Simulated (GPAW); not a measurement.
TbO: single point with r2SCAN+U

Crystal: TbO.

```
CELL_PARAMETERS angstrom
2.78384 0.00000 0.00000
0.00000 2.78384 0.00000
0.00000 0.00000 2.78384
ATOMIC_POSITIONS crystal
Tb 0.00000 0.00000 0.00000
O 0.50000 0.50000 0.50000
```

The cell comes from a database or a generator and needn't be the stable form of this composition.

```yaml
Program: GPAW 26.7.0
Task: single point
Functional: r2SCAN
Potentials_or_basis: GPAW PAW data sets (gpaw-data 1.2.1)
Cutoff: 800 eV
Basis: pw
k_mesh: 7 × 7 × 7
Occupations: gaussian, width 0.05 eV
Spin: collinear spin, ferromagnetic start
Starting_moments: "[6.0, 0.0] μB"
Hubbard_terms: Tb f U = 3 eV
Maxiter: 150
```

The pressure is 44.0 GPa, the band gap on the k mesh is none (metal or under the smearing width) and the net moment is 6.22 μB per cell. The site moments are Tb +6.07; O -0.00 μB.

Levels at points of the mesh, in eV from the Fermi level:
Spin up:
```
           k point  band 12  band 13  band 14  band 15  band 16  band 17  band 18  band 19  band 20  band 21
(0.00, 0.00, 0.00)    -7.94    -4.70    -4.70    -4.70    -3.34    -3.34     3.24     7.81     7.81     7.81
```
Spin down:
```
           k point  band 7  band 8  band 9  band 10  band 11  band 12  band 13  band 14
(0.00, 0.00, 0.00)   -5.04   -5.04   -2.43    -2.43     0.67     0.67     0.67     1.11
```

It took 63 s on 1 thread of Arm Neoverse V2 (shared host), peak memory 0.96 GiB.

Caveat: one-centre terms of the f shell are cut off; the magnetic or orbital state may not be the lowest; the pressure on the cell as given is tens of GPa; the PAW data sets were made with another functional, which shifts forces and pressure a little; spin-orbit coupling is left out, which moves the levels of the heavy elements. The state reached can hang on the start; a lower one may exist.
